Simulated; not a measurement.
**KTe7: one candidate of a structure search**

Where does this trial cell of KTe7 go when cell and atoms are let free?

Program: an electronic-structure code. Level of theory: DFT PBE, scalar-relativistic, plane waves, PAW. These are calculated values, not measurements.

## 1. The system as given

It takes space group P-6m2 (No. 187, hexagonal). The conventional cell has a = 8.151 Å, b = 8.151 Å, c = 6.447 Å, α = 90.00°, β = 90.00°, γ = 120.00°. K (site symmetry -6m2) has 12 Te at 4.02 to 4.08 Å in its first shell of neighbours. Around Te (site symmetry mm2) lie 10 Te at 3.97 to 4.13 Å and 2 K at 4.08 Å. Around Te (site symmetry mm2) lie 10 Te at 3.97 to 4.16 Å and 2 K at 4.02 Å. Te (site symmetry -6m2) is surrounded by 12 Te at 4.01 to 4.08 Å.

Coordinates:

```cif
data_structure
_symmetry_space_group_name_H-M 'P 1'
_symmetry_Int_Tables_number 1
_cell_length_a 8.1513
_cell_length_b 8.1513
_cell_length_c 6.4467
_cell_angle_alpha 90.000
_cell_angle_beta 90.000
_cell_angle_gamma 120.000
_cell_volume 370.96
loop_
_atom_site_label
_atom_site_type_symbol
_atom_site_fract_x
_atom_site_fract_y
_atom_site_fract_z
_atom_site_occupancy
K1 K 0.00000 0.00000 0.50000 1
Te1 Te 0.00463 0.50231 0.50000 1
Te2 Te 0.49769 0.50231 0.50000 1
Te3 Te 0.49769 0.99537 0.50000 1
Te4 Te 0.17020 0.34040 0.00000 1
Te5 Te 0.17020 0.82980 0.00000 1
Te6 Te 0.65960 0.82980 0.00000 1
Te7 Te 0.66667 0.33333 0.00000 1
```

A structure generator made this guess: species swapped into a database cell of CaMg7 (P-6m2, No. 187), with K on the Ca sites and Te on the Mg sites. Its size is a rough estimate.

## 2. The guess as it stands, on a coarse mesh

File input.yaml:

```yaml
crystal:
  lattice:
    - [8.15131243, 0.0, 0.0]
    - [-4.07565621, 7.05924363, 0.0]
    - [0.0, 0.0, 6.44671922]
  atoms:
    - { symbol: K, position: [0.0, 0.0, 0.5] }
    - { symbol: Te, position: [0.004628, 0.502314, 0.5] }
    - { symbol: Te, position: [0.497686, 0.502314, 0.5] }
    - { symbol: Te, position: [0.497686, 0.995372, 0.5] }
    - { symbol: Te, position: [0.17019799, 0.34039599, 0.0] }
    - { symbol: Te, position: [0.17019799, 0.82980201, 0.0] }
    - { symbol: Te, position: [0.65960401, 0.82980201, 0.0] }
    - { symbol: Te, position: [0.66666667, 0.33333333, 0.0] }
basis:
  ecutwfc: 420
kpoints:
  mp_grid: { grid: [3, 3, 4] }
hamiltonian:
  xc: pbe
scf:
  occupations: { method: gaussian, width: 0.1 }
  lower_state_search: "off"
output:
  forces: true
  stress: true
  eigenvalues: true
```

Command:

```bash
$ dft run input.yaml --threads 1 --pin off --max-ram 2560MiB --backend cpu --events-out ev --progress --plain --runs-dir out
```

Log, shortened:

```text
[...]
SCF converged after 7 iterations
Free energy (F): -50392.077427 eV
[...]
E sigma→0 (E₀):  -50392.038047 eV
Entropy (-TS):   -0.078760 eV (-9.845 meV/atom)
Fermi energy:    4.128133 eV
[...]
--- Forces (eV/Å), atoms counted from 1 ---
  atom   1  K     -0.00000000    -0.00000000     0.00000000
  atom   2  Te    -0.03397347    -0.01961459     0.00000000
  atom   3  Te     0.03397347    -0.01961459     0.00000000
  atom   4  Te     0.00000000     0.03922918     0.00000000
  atom   5  Te     0.00000000     0.26472307     0.00000000
  atom   6  Te     0.22925691    -0.13236154     0.00000000
  atom   7  Te    -0.22925691    -0.13236154     0.00000000
  atom   8  Te     0.00000000     0.00000000     0.00000000
[...]
--- Stress (GPa, compression-positive) ---
       -5.514303      -0.000000       0.000000
        0.000000      -5.514303       0.000000
        0.000000       0.000000      -7.475018
  P = ⅓ Tr σ = -6.1679 GPa (-61.679 kbar)
--- Band table (eV; the first three rows and the last of 9) ---
[...]
```

Run time: 14 s. Hardware: 1 thread of AMD EPYC 7B13 (Zen 3), shared host; peak memory 0.64 GiB.

Read-out: pressure -6.2 GPa, largest force 0.26 eV/Å, gap on this mesh none (metal). A guess like this is first relaxed loosely on the coarse mesh.

## 3. Rough relaxation on the coarse mesh

input.yaml: that of step 2 with these lines changed.

```diff
@@ -27 +27,6 @@
   eigenvalues: true
+relax:
+  adjacent_minimum: "off"
+  f_tol: 0.04
+  max_steps: 70
+  cell: { stress_tol: 0.4 }
```

Command:

```bash
$ dft run input.yaml --threads 1 --pin off --max-ram 2560MiB --backend cpu --events-out ev --progress --plain --runs-dir out
```

Log:

```text
Warning: RAYON_NUM_THREADS=1 ignored (pool sized by the plan → 1); use --threads N
Engine: dft, x86_64-unknown-linux-gnu
Pseudopotentials: kind: paw
Pseudopotential: K, paw, valence charge 9, recommended cutoff 420 eV (normal), K.paw
Pseudopotential: Te, paw, valence charge 16, recommended cutoff 420 eV (normal), Te.paw
Functional definition: PBE
  parameter kappa = 0.804
  parameter beta = 0.06672455060314922
  exchange = pbe_x(kappa = kappa, mu = beta*pi^2/3)
  correlation = pbe_c(beta = beta)
Crystal: 8 atoms, lattice volume = 370.958 Å³
Basis set: ecut = 420 eV, 7275 PW (Γ), exchange–correlation on 120×120×90 points (8 copies of the dense FFT grid, shifted against one another)
Bands: 73, of which v1, the nominal top of the filled ones, is band 61 counted from 1 (60 counted from 0)
Symmetry: 12 space group operations
Space group: P-6m2 (ITA 187), of the structure as read, at distance tolerance 7.2e-5 Å
k-points: 9 of 36 (time reversal used)
Non-local potential: K, projectors of the file, l = 0: 3, l = 1: 2, l = 2: 2
Non-local potential: Te, projectors of the file, l = 0: 2, l = 1: 2, l = 2: 2, l = 3: 2
PAW form: soft (Blöchl's): semilocal exchange-correlation on the pseudo side does not see the compensation charge
PAW one-centre angular grid: K, 110 points (default); XC on 64 Gauss nodes
PAW one-centre angular grid: Te, 590 points (default); XC on 64 Gauss nodes
Initial density: superposition of atomic densities (neutral atoms: chi_scale 0, normalization atom), corrected by the library's trained network
Initial wavefunctions: pseudopotential atomic-orbital guess
Functional: x = pbe(κ = 0.804, μ = 0.2195149727645171), c = pbe(β = 0.06672455060314922)
SCF iter   1: F=—  HF=-50392.082424 eV  |F-HF|=—  |Δ(HF+E_count)|=         —  Δρ=2.21e-3  dr2=3.25e-2  ethr=1.77e-3  ⟨swp⟩=8.3  Hψ=2635  notcnv=0  defer=9
preconditioner: auto → LDOS  [metal: Δε(μ)=0.027 eV  Ē_g=8.202 eV  σ=0.100 eV  W_gap=0.15  n_scr=70 (ndim 8)  ℏωp=13.5 eV  f_vac=0.027  D(μ)=15.90/eV (n_scr^D=136)  β→1.0]
SCF iter   2: F=—  HF=-50392.078295 eV  |F-HF|=—  |Δ(HF+E_count)|=   4.13e-3  Δρ=1.26e-3  dr2=5.82e-3  ethr=2.69e-5  ⟨swp⟩=2.4  Hψ=1164  notcnv=0  defer=10
SCF iter   3: F=—  HF=-50392.077363 eV  |F-HF|=—  |Δ(HF+E_count)|=   9.31e-4  Δρ=2.35e-4  dr2=5.02e-4  ethr=4.81e-6  ⟨swp⟩=2.6  Hψ=1064  notcnv=0  defer=10
SCF iter   4: F=—  HF=-50392.077395 eV  |F-HF|=—  |Δ(HF+E_count)|=   3.15e-5  Δρ=1.53e-4  dr2=1.12e-4  ethr=4.15e-7  ⟨swp⟩=2.0  Hψ=1038  notcnv=0  defer=10
SCF iter   5: F=—  HF=-50392.077355 eV  |F-HF|=—  |Δ(HF+E_count)|=   3.95e-5  Δρ=2.85e-5  dr2=3.29e-6  ethr=9.23e-8  ⟨swp⟩=2.0  Hψ=1171  notcnv=0  defer=10
SCF iter   6: F=—  HF=-50392.077427 eV  |F-HF|=—  |Δ(HF+E_count)|=   7.20e-5  Δρ=1.02e-5  dr2=6.56e-7  ethr=2.72e-9  ⟨swp⟩=2.0  Hψ=997  notcnv=0  defer=10
SCF iter   7: F=-50392.077427 eV  HF=-50392.077427 eV  |F-HF|=2.28e-8  |Δ(HF+E_count)|=   3.54e-8  Δρ=2.86e-6  dr2=6.72e-8  ethr=8.26e-11  ⟨swp⟩=10.7  Hψ=3507  notcnv=0
SCF 1 converged in 7 iterations: F = -50392.077427 eV  dr2 = 6.72e-8
relax step   1: F+E_penalty+E_count = -50392.07742722 eV  Δ(F+E_penalty+E_count) = +0.000e0 eV  max|allowed force component| = 2.647e-1 eV/Å  Δτ_max = 0.0000 Å  P = -6.168 GPa  Ω = 370.958 Å³  (7 SCF iters, dr2 threshold 1.00e-7 eV, accepted)
[... from here on, the SCF cycles and remarks between the steps are left out ...]
relax step   2: F+E_penalty+E_count = -50393.78330323 eV  Δ(F+E_penalty+E_count) = -1.706e0 eV  max|allowed force component| = 3.352e-1 eV/Å  Δτ_max = 0.0323 Å  P = -6.177 GPa  Ω = 329.608 Å³  energy of the carried Pulay correction = +3.844e-3 eV  (7 SCF iters, dr2 threshold 8.00e-7 eV, accepted)
relax step   3: F+E_penalty+E_count = -50395.14318220 eV  Δ(F+E_penalty+E_count) = -1.360e0 eV  max|allowed force component| = 3.401e-1 eV/Å  Δτ_max = 0.0464 Å  P = -5.444 GPa  Ω = 297.888 Å³  energy of the carried Pulay correction = +7.324e-3 eV  (7 SCF iters, dr2 threshold 8.00e-7 eV, accepted)
relax step   4: F+E_penalty+E_count = -50396.14917556 eV  Δ(F+E_penalty+E_count) = -1.006e0 eV  max|allowed force component| = 1.999e-1 eV/Å  Δτ_max = 0.0463 Å  P = -3.834 GPa  Ω = 272.717 Å³  energy of the carried Pulay correction = +1.051e-2 eV  (6 SCF iters, dr2 threshold 8.00e-7 eV, accepted)
relax step   5: F+E_penalty+E_count = -50396.72477189 eV  Δ(F+E_penalty+E_count) = -5.756e-1 eV  max|allowed force component| = 2.769e-2 eV/Å  Δτ_max = 0.0221 Å  P = -1.214 GPa  Ω = 252.621 Å³  energy of the carried Pulay correction = +1.338e-2 eV  (8 SCF iters, dr2 threshold 8.00e-7 eV, accepted)
relax step   6: F+E_penalty+E_count = -50396.84056845 eV  Δ(F+E_penalty+E_count) = -1.158e-1 eV  max|allowed force component| = 1.415e-1 eV/Å  Δτ_max = 0.0345 Å  P = +1.717 GPa  Ω = 240.089 Å³  energy of the carried Pulay correction = +1.535e-2 eV  (8 SCF iters, dr2 threshold 8.00e-7 eV, accepted)
relax step   7: F+E_penalty+E_count = -50396.90843891 eV  Δ(F+E_penalty+E_count) = -6.787e-2 eV  max|allowed force component| = 1.793e-1 eV/Å  Δτ_max = 0.0607 Å  P = +1.291 GPa  Ω = 243.899 Å³  energy of the carried Pulay correction = +1.474e-2 eV  (7 SCF iters, dr2 threshold 8.00e-7 eV, accepted)
relax step   8: F+E_penalty+E_count = -50396.95878746 eV  Δ(F+E_penalty+E_count) = -5.035e-2 eV  max|allowed force component| = 1.289e-1 eV/Å  Δτ_max = 0.0126 Å  P = +1.289 GPa  Ω = 246.541 Å³  energy of the carried Pulay correction = +1.432e-2 eV  (6 SCF iters, dr2 threshold 8.00e-7 eV, accepted)
relax step   9: F+E_penalty+E_count = -50397.07432110 eV  Δ(F+E_penalty+E_count) = -1.155e-1 eV  max|allowed force component| = 6.993e-2 eV/Å  Δτ_max = 0.0192 Å  P = +0.215 GPa  Ω = 257.394 Å³  energy of the carried Pulay correction = +1.267e-2 eV  (8 SCF iters, dr2 threshold 8.00e-7 eV, accepted)
relax step  10: F+E_penalty+E_count = -50397.29206472 eV  Δ(F+E_penalty+E_count) = -2.177e-1 eV  max|allowed force component| = 2.040e-1 eV/Å  Δτ_max = 0.0154 Å  P = +0.148 GPa  Ω = 268.375 Å³  energy of the carried Pulay correction = +1.110e-2 eV  (7 SCF iters, dr2 threshold 8.00e-7 eV, accepted)
relax step  11: F+E_penalty+E_count = -50397.38508602 eV  Δ(F+E_penalty+E_count) = -9.302e-2 eV  max|allowed force component| = 1.743e-1 eV/Å  Δτ_max = 0.0837 Å  P = +0.260 GPa  Ω = 277.390 Å³  energy of the carried Pulay correction = +9.884e-3 eV  (8 SCF iters, dr2 threshold 8.00e-7 eV, accepted)
relax step  12: F+E_penalty+E_count = -50397.35638643 eV  Δ(F+E_penalty+E_count) = +2.870e-2 eV  max|allowed force component| = 1.447e-1 eV/Å  Δτ_max = 0.0956 Å  P = -1.770 GPa  Ω = 299.689 Å³  energy of the carried Pulay correction = +7.112e-3 eV  (7 SCF iters, dr2 threshold 8.00e-7 eV, rejected (line search))
relax step  13: F+E_penalty+E_count = -50397.43376124 eV  Δ(F+E_penalty+E_count) = -4.868e-2 eV  max|allowed force component| = 6.787e-2 eV/Å  Δτ_max = 0.0740 Å  P = +0.177 GPa  Ω = 280.889 Å³  energy of the carried Pulay correction = +9.427e-3 eV  (10 SCF iters, accepted)
relax step  14: F+E_penalty+E_count = -50397.48957376 eV  Δ(F+E_penalty+E_count) = -5.581e-2 eV  max|allowed force component| = 4.657e-2 eV/Å  Δτ_max = 0.0633 Å  P = -0.249 GPa  Ω = 287.244 Å³  energy of the carried Pulay correction = +8.619e-3 eV  (7 SCF iters, dr2 threshold 2.88e-7 eV, accepted)
relax step  15: F+E_penalty+E_count = -50397.46832902 eV  Δ(F+E_penalty+E_count) = +2.124e-2 eV  max|allowed force component| = 2.683e-1 eV/Å  Δτ_max = 0.0795 Å  P = -0.803 GPa  Ω = 293.838 Å³  energy of the carried Pulay correction = +7.809e-3 eV  (6 SCF iters, dr2 threshold 8.00e-7 eV, rejected (line search))
relax step  16: F+E_penalty+E_count = -50397.52942779 eV  Δ(F+E_penalty+E_count) = -3.985e-2 eV  max|allowed force component| = 1.245e-1 eV/Å  Δτ_max = 0.0275 Å  P = -0.065 GPa  Ω = 286.377 Å³  energy of the carried Pulay correction = +8.728e-3 eV  (8 SCF iters, accepted)
relax step  17: F+E_penalty+E_count = -50397.53897226 eV  Δ(F+E_penalty+E_count) = -9.544e-3 eV  max|allowed force component| = 9.619e-3 eV/Å  Δτ_max = 0.0253 Å  P = -0.006 GPa  Ω = 286.245 Å³  energy of the carried Pulay correction = +8.745e-3 eV  (6 SCF iters, dr2 threshold 8.00e-7 eV, accepted)
relax step  18: F+E_penalty+E_count = -50397.54832840 eV  Δ(F+E_penalty+E_count) = -9.356e-3 eV  max|allowed force component| = 9.380e-3 eV/Å  Δτ_max = 0.0000 Å  P = +0.080 GPa  Ω = 286.245 Å³  stress off target by 1.30e-1 GPa  SCF on the basis re-selected at this cell (its energy is not comparable with the rows above)  (6 SCF iters)
basis re-selected at this cell: Δ(F+E_penalty+E_count) = -9.356e-3 eV, ΔP = +0.086 GPa vs the last step (what re-selecting the basis moved, of the pressure what is left beyond the Pulay correction that the steps carried, after the strain that the cell walked since its last selection, with what the two solves' SCF thresholds leave and, on support functions, any second-order correction that the steps lacked; it is no measure of the basis error at this ecutwfc). The dense FFT grid was sized anew with the basis: this SCF ran on 64×64×27 points, the steps before it on 60×60×45, so part of this shift can come from that change (see relax.cell in the input reference). This SCF's stress stands 1.30e-1 GPa from its target on what of the cell is left free (relax.cell.stress_tol is 4.00e-1 GPa) and its largest allowed force component is 9.38e-3 eV/Å (relax.f_tol is 4.00e-2 eV/Å): within both
SCF converged after 6 iterations
Free energy (F): -50397.548328 eV
Harris-Foulkes:  -50397.548328 eV  (|F-HF|=1.26e-8)
Internal energy: -50397.532932 eV  (E = F + TS)
E sigma→0 (E₀):  -50397.540630 eV
Entropy (-TS):   -0.015397 eV (-1.925 meV/atom)
Fermi energy:    7.621872 eV
--- Per-component energies (eV) ---
  E_band       = -2050.840359
  E_kinetic    = 1512.987039
  E_local      = -11034.829687  (includes V_loc(G=0)·N_el)
  E_nonlocal   = -2160.882897
  E_hartree    = 6603.273611
  E_xc         = -1002.787224
  E_vxc        = -890.284205  (∫ρ·V_xc dr)
  E_paw        = -33415.405189  (= ΣΔE_a)
  E_vpaw       = -2684.381697  (= ΣTr[D̂ρ^β])
  E_aug_tail   = -0.001195  (compensation charges beyond the density's cutoff)
  E_ewald      = -10899.887390
  E_smearing   = -0.015397  (= −TS)
  E_closure    = -0.000000  (closes the sum)
  Σ components = -50397.548328   (vs F -50397.548328, Δ=0.00e0)
--- Forces (eV/Å), atoms counted from 1 ---
  atom   1  K      0.00000000     0.00000000     0.00000000
  atom   2  Te    -0.00812311    -0.00468988     0.00000000
  atom   3  Te     0.00812311    -0.00468988     0.00000000
  atom   4  Te     0.00000000     0.00937976    -0.00000000
  atom   5  Te    -0.00000000    -0.00903141    -0.00000000
  atom   6  Te    -0.00782143     0.00451571     0.00000000
  atom   7  Te     0.00782143     0.00451571     0.00000000
  atom   8  Te     0.00000000     0.00000000    -0.00000000
  max |Σ_I F_I| component: 6.94e-18 eV/Å
--- Stress (GPa, compression-positive) ---
        0.129761       0.000000      -0.000000
        0.000000       0.129761      -0.000000
       -0.000000      -0.000000      -0.020615
  P = ⅓ Tr σ = 0.0796 GPa (0.796 kbar)
--- Band table (eV; the first three rows and the last of 9) ---
  k-point 0: bands = ["-29.8599", "-29.8590", "-29.8590", "-29.8464", "-29.8464", "-29.8451", "-29.8451", "-29.8446", "-29.8443", "-29.8154", "-29.8154", "-29.8153", "-29.8107", "-29.8095", "-29.8095", "-29.4686", "-29.4591", "-29.4591", "-29.4569", "-29.4569", "-29.2760", "-29.2756", "-29.2756", "-29.2667", "-29.2667", "-29.2656", "-29.1084", "-29.1084", "-29.1045", "-29.0644", "-29.0634", "-29.0634", "-29.0224", "-29.0193", "-29.0193", "-23.0054", "-6.5205", "-6.5205", "-6.4226", "-5.6653", "-4.5272", "-4.5272", "-3.8409", "-2.7606", "-2.7606", "-1.0921", "3.6451", "3.6451", "3.6712", "3.8049", "4.6700", "4.6700", "4.8799", "6.1116", "6.1116", "6.5148", "6.5148", "6.9116", "7.3519", "8.0307", "8.0307", "8.0333", "8.0333", "9.2703", "9.2703", "9.9148", "10.1879", "10.3214", "10.8017", "11.0418", "11.0418", "12.1066", "13.6511"]
[... 3 lines left out ...]
--- Relaxed structure (17 steps of the walk, 15 accepted, 1 SCFs on fresh bases) ---
  F+E_penalty+E_count = -50397.54832840 eV   max|allowed force component| = 9.380e-3 eV/Å   (the final SCF, on the basis selected at the relaxed cell)
  cell:  # Å, volume = 286.2453 Å³
    - [9.167761649131668, -3.246722817054814e-9, 0.0]
    - [-4.583880821754089, 7.939514485612104, 0.0]
    - [0.0, 0.0, 3.9326124475875526]
  atoms:
    - { symbol: K, position: [-7.418157092012904e-17, 4.4179000271848104e-17, 0.5000000000000001] }
    - { symbol: Te, position: [-0.011568904818952702, 0.4942155475905237, 0.5000000000000001] }
    - { symbol: Te, position: [0.5057844524094761, 0.4942155475905237, 0.5000000000000001] }
    - { symbol: Te, position: [0.5057844524094762, 1.0115689048189527, 0.5000000000000001] }
    - { symbol: Te, position: [0.19572243707329418, 0.3914448741465885, 0.0] }
    - { symbol: Te, position: [0.19572243707329415, 0.8042775629267057, 0.0] }
    - { symbol: Te, position: [0.6085551258534114, 0.8042775629267057, 0.0] }
    - { symbol: Te, position: [0.6666666666666666, 0.33333333333333337, 0.0] }
```

It took 5.3 min on 1 thread of AMD EPYC 7B13 (Zen 3), shared host; peak memory 0.68 GiB.

The steps of the relaxation:

| step | E - E(step 1) (eV/cell) | largest force component (eV/Å) | pressure (GPa) | volume (Å³) |
| --- | --- | --- | --- | --- |
| 1 | 0.0000 | 0.2647 | -6.17 | 370.96 |
| 2 | -1.7059 | 0.3352 | -6.18 | 329.61 |
| 3 | -3.0658 | 0.3401 | -5.44 | 297.89 |
| 4 | -4.0717 | 0.1999 | -3.83 | 272.72 |
| 5 | -4.6473 | 0.0277 | -1.21 | 252.62 |
| 6 | -4.7631 | 0.1415 | 1.72 | 240.09 |
| 7 | -4.8310 | 0.1793 | 1.29 | 243.90 |
| 8 | -4.8814 | 0.1289 | 1.29 | 246.54 |
| 9 | -4.9969 | 0.0699 | 0.21 | 257.39 |
| 10 | -5.2146 | 0.2040 | 0.15 | 268.38 |
| 11 | -5.3077 | 0.1743 | 0.26 | 277.39 |
| 12 | -5.2790 | 0.1447 | -1.77 | 299.69 |
| 13 | -5.3563 | 0.0679 | 0.18 | 280.89 |
| 14 | -5.4121 | 0.0466 | -0.25 | 287.24 |
| 15 | -5.3909 | 0.2683 | -0.80 | 293.84 |
| 16 | -5.4520 | 0.1245 | -0.06 | 286.38 |
| 17 | -5.4615 | 0.0096 | -0.01 | 286.25 |
| 18 | -5.4709 | 0.0094 | 0.08 | 286.25 |

Step 1 is the start. Step 18 repeats the geometry before it on a plane-wave basis chosen anew for that cell, so its energy need not be comparable with the rows above. Steps 12, 15 were tried and not accepted.

|  | before | after | change |
| --- | --- | --- | --- |
| a (Å) | 8.151 | 9.168 | +12.5 % |
| b (Å) | 8.151 | 9.168 | +12.5 % |
| c (Å) | 6.447 | 3.933 | -39.0 % |
| volume (Å³/atom) | 46.37 | 35.78 | -22.8 % |
| shortest distance (Å) | 3.967 | 3.187 | -19.7 % |
| space group (0.01 Å) | P-6m2 | P-6m2 | same |

Forces and stress were held to the start's 12 operations: a distortion of lower symmetry was not tested.

(Part 1 of 3 ends here.)
